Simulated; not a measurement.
**Db²⁺ in [Rn] 5f14 6d1.5 7s1 7d0.5: an all-electron calculation**

Wanted: eigenvalues, radial structure and energy terms of the dubnium ion Db2+.

Method: Dirac Kohn-Sham, OLYP, spin-unpolarised, spherical densities, finite nucleus; open shells fill j = l - 1/2 first. Code: a radial shooting solver on a logarithmic mesh, Libxc functionals.

### Step 1. The system

* element: dubnium (Z = 105)
* charge: +2
* electrons: 103
* configuration: [Rn] 5f14 6d1.5 7s1 7d0.5
* nuclear rms radius: 5.9599 fm

In the logs a row gives level, spin channel, occupation and eigenvalue; Etot, Ekin, Encl (electron-nucleus), Eh (Hartree) and Exc are energies, all in hartree; err is the last residual, it the number of iterations.

### Step 2. Self-consistent calculation

Input:

```text
Z 105
configuration [Rn] 5f14 6d1.5 7s1 7d0.5 7p0 6f0
relativity Dirac
functional optx,lyp
spin unpolarised
j_filling energy
nucleus finite rms 5.9599 fm
c 137.035999084
```

Launch:

```sh
$ python run_ks.py task.json out
```

The same process makes all the runs of this session.

Standard output:

```text
1s1/2   1   2.0000       -5919.57189580
2s1/2   1   2.0000       -1167.34209727
2p1/2   1   2.0000       -1133.52293938
2p3/2   1   4.0000        -855.36279029
3s1/2   1   2.0000        -307.32236336
3p1/2   1   2.0000        -291.22071027
3p3/2   1   4.0000        -224.95001628
3d3/2   1   4.0000        -199.72710809
3d5/2   1   6.0000        -187.51619226
4s1/2   1   2.0000         -84.79358568
4p1/2   1   2.0000         -77.12371893
4p3/2   1   4.0000         -58.72973800
4d3/2   1   4.0000         -46.70727222
4d5/2   1   6.0000         -43.54426607
4f5/2   1   6.0000         -27.69540303
4f7/2   1   8.0000         -26.79104888
5s1/2   1   2.0000         -20.87795056
5p1/2   1   2.0000         -17.59231129
5p3/2   1   4.0000         -12.61032745
5d3/2   1   4.0000          -7.81526167
5d5/2   1   6.0000          -7.08883511
5f5/2   1   6.0000          -1.66996934
5f7/2   1   8.0000          -1.54628935
6s1/2   1   2.0000          -3.80699717
6p1/2   1   2.0000          -2.75807712
6p3/2   1   4.0000          -1.90720927
6d3/2   1   1.5000          -0.78764991
6d5/2   1   0.0000          -0.72769831
7s1/2   1   1.0000          -0.80177651
7d3/2   1   0.5000          -0.27059629
7d5/2   1   0.0000          -0.26189422
7p1/2   1   0.0000          -0.58294116
7p3/2   1   0.0000          -0.47863325
6f5/2   1   0.0000          -0.20292536
6f7/2   1   0.0000          -0.20210581
Etot -39729.99110504736
Ekin 53131.821129676304
Encl -106646.97028100188
Eh 14413.889394275553
Exc -628.7313479973391
err 1.3699621652611273e-08
it 15
```

Run time: 0.22 s. Hardware: 1 thread of Arm Neoverse V2, shared host; peak memory 0.24 GiB.

Residual by iteration: 3.0e+01, 1.6e+01, 2.4e+00, 5.2e-01, 1.1e-01, 2.8e-02, 1.0e-02, 1.4e-03, 2.2e-04, 7.0e-05, 1.1e-05, 3.1e-07, 3.2e-08, 1.4e-08, 1.4e-08.

### Step 3. Shells

Sizes of the orbitals, from the radial functions (bohr):

```
level  occupation  energy (eV)      <r>  outermost maximum (interpolated)  90 % within  nodes
1s1/2           2      -161080  0.01106                           0.00622       0.0209      0
2s1/2           2       -31765  0.04547                            0.0391       0.0729      1
2p1/2           2       -30845  0.03592                            0.0265       0.0621      0
2p3/2           4       -23276  0.04809                            0.0373       0.0783      0
3s1/2           2      -8362.7   0.1195                             0.112        0.177      2
3p1/2           2      -7924.5   0.1111                             0.102        0.169      1
3p3/2           4      -6121.2   0.1328                             0.123        0.199      1
3d3/2           4      -5434.9   0.1136                            0.0937        0.177      0
3d5/2           6      -5102.6   0.1197                            0.0990        0.185      0
4s1/2           2      -2307.4   0.2569                             0.247        0.368      3
4p1/2           2      -2098.6   0.2530                             0.242        0.367      2
4p3/2           4      -1598.1   0.2936                             0.281        0.423      2
4d3/2           4      -1271.0   0.2860                             0.267        0.422      1
4d5/2           6      -1184.9   0.2972                             0.278        0.438      1
4f5/2           6      -753.63   0.2779                             0.229        0.425      0
4f7/2           8      -729.02   0.2832                             0.234        0.432      0
5s1/2           2      -568.12   0.5159                             0.497        0.727      4
5p1/2           2      -478.71   0.5280                             0.505        0.750      3
5p3/2           4      -343.14   0.6116                             0.581        0.868      3
5d3/2           4      -212.66   0.6592                             0.608        0.955      2
5d5/2           6      -192.90   0.6866                             0.632        0.995      2
6s1/2           2      -103.59    1.111                              1.02         1.57      5
6p1/2           2      -75.051    1.213                              1.09         1.74      4
6p3/2           4      -51.898    1.464                              1.30         2.11      4
5f5/2           6      -45.442   0.8829                             0.715         1.37      1
5f7/2           8      -42.077   0.9083                             0.730         1.42      1
7s1/2           1      -21.817    2.724                              2.44         3.90      6
6d3/2         1.5      -21.433    2.032                              1.67         3.06      3
6d5/2           0      -19.802    2.153                              1.76         3.24      3
7p1/2           0      -15.863    3.217                              2.85         4.63      5
7p3/2           0      -13.024    3.803                              3.43         5.43      5
7d3/2         0.5       -7.363    5.620                              5.07         8.14      4
7d5/2           0       -7.127    5.825                              5.28         8.43      4
6f5/2           0       -5.522    5.936                              5.02         8.97      2
6f7/2           0       -5.500    5.984                              5.06         9.03      2
```

The radial density on a logarithmic grid:

```
r (bohr)  4πr²ρ (e/bohr)
0.000566           25.15
0.000936           45.52
 0.00154           76.82
 0.00254           119.6
 0.00421           162.0
 0.00692           178.7
  0.0114           159.9
  0.0190           161.3
  0.0314           207.8
  0.0515           179.8
  0.0853           202.2
   0.141           158.7
   0.232           160.7
   0.384           73.17
   0.635           57.20
    1.05           24.48
    1.73           6.396
    2.86          0.9707
    4.73          0.1759
    7.77         0.04561
```

Radial Coulomb (F) and exchange (G) integrals, eV:

```
integral        shells  value
      F0  7d3/2, 7d3/2  4.351
      F2  7d3/2, 7d3/2  2.354
      F4  7d3/2, 7d3/2  1.602
      F0  7d3/2, 6d3/2  5.539
      F2  7d3/2, 6d3/2  1.343
      F4  7d3/2, 6d3/2  0.616
      G0  7d3/2, 6d3/2  0.325
      G2  7d3/2, 6d3/2  0.428
      G4  7d3/2, 6d3/2  0.353
      F0  7d3/2, 7s1/2  5.329
```

X-ray form factor f at sin θ/λ (1/Å): 0.05: 101.74, 0.15: 94.74, 0.25: 85.39, 0.4: 71.75, 0.6: 57.85, 1: 41.47, 1.5: 30.14.

### Step 4. Summary of results

| quantity | value |
| --- | --- |
| total energy | -39729.9911 hartree |
| exchange-correlation share of it | 1.58 % |
| −T/E | 1.3373 |
| highest occupied level | 7d3/2, -7.363 eV |
| most extended occupied level | 7d3/2, <r> = 5.62 bohr |
| radius at density 0.001 e/bohr³ | 4.26 bohr |
| maxima of the radial density | 5 |

**Reading.** The radial density shows 5 maxima for 7 occupied principal shells; where shells overlap, one shows as a shoulder or not at all. Relativity lifts −T/E to 1.337. This is not the tabulated ground configuration, so its levels and sizes aren't those of the ground state, and no measured value stands beside it.
